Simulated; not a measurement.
# RaAlGeH (BaAlGeH-type): a single-point run

The task is a single-point run on RaAlGeH (BaAlGeH-type). The structure is shown as the input types it.

Computed with an electronic-structure code (DFT PBEsol, scalar-relativistic, plane waves, PAW, unless a step's input says otherwise).

## 1. The system as given

Symmetry: P3m1, No. 156, trigonal system. The conventional cell has a = 4.379 Å, b = 4.379 Å, c = 5.317 Å, α = 90.00°, β = 90.00°, γ = 120.00°. Around Ra (site symmetry 3m) lie 3 H at 2.63 Å. Al (site symmetry 3m) is surrounded by 1 H at 1.73 Å. Ge (site symmetry 3m) is surrounded by 3 Al at 2.56 Å. Around H (site symmetry 3m) lie 1 Al at 1.73 Å.

Structure file:

```cif
data_structure
_symmetry_space_group_name_H-M 'P 1'
_symmetry_Int_Tables_number 1
_cell_length_a 4.3791
_cell_length_b 4.3791
_cell_length_c 5.3165
_cell_angle_alpha 90.000
_cell_angle_beta 90.000
_cell_angle_gamma 120.000
_cell_volume 88.29
loop_
_atom_site_label
_atom_site_type_symbol
_atom_site_fract_x
_atom_site_fract_y
_atom_site_fract_z
_atom_site_occupancy
Ra1 Ra 0.00000 0.00000 0.00320 1
Al1 Al 0.66667 0.33333 0.53877 1
Ge1 Ge 0.33333 0.66667 0.45857 1
H1 H 0.66667 0.33333 0.86436 1
```

## 2. The run

The input, input.yaml:

```yaml
crystal:
  lattice:
    - [4.379074063503, 7.886741174793e-11, 0.0]
    - [-2.18953703182, 3.792389384008, 0.0]
    - [0.0, 0.0, 5.3165444527]
  atoms:
    - { symbol: Ra, position: [-3.238150488544e-17, -1.850371707601e-17, 0.0032005013] }
    - { symbol: Al, position: [0.6666666666667, 0.3333333333333, 0.5387698582] }
    - { symbol: Ge, position: [0.3333333333333, 0.6666666666667, 0.4585669423] }
    - { symbol: H, position: [0.6666666666667, 0.3333333333333, 0.8643626981] }
basis:
  ecutwfc: 600
  ecutrho_ratio: 5
kpoints:
  mp_grid: { grid: [6, 6, 4] }
hamiltonian:
  xc: pbesol
scf:
  occupations: { method: gaussian, width: 0.05 }
  convergence: { dr2_threshold: 1.0e-14 }
  max_iter: 50
output:
  forces: true
  stress: true
```

On the command line:

```bash
dft run input.yaml --threads 4 --pin off --max-ram 4096MiB --backend cpu --events-out ev --progress --plain --runs-dir out
```

What happens when this is run?

This run ends as converged. That alone doesn't make the input a sound one.

In the input, scf.convergence.dr2_threshold is 1.0e-14. The risk: threshold out of reach. Once met, so tight a threshold does no harm; it costs cycles.

The test: delete scf.convergence.dr2_threshold (the default then holds).

The run behind this (4 atoms in its input) took 1.3 s (wall time) on 4 threads of AMD EPYC 9R45 (Zen 5), with a peak memory of 0.61 GiB. The host was shared, and the program was a development build.
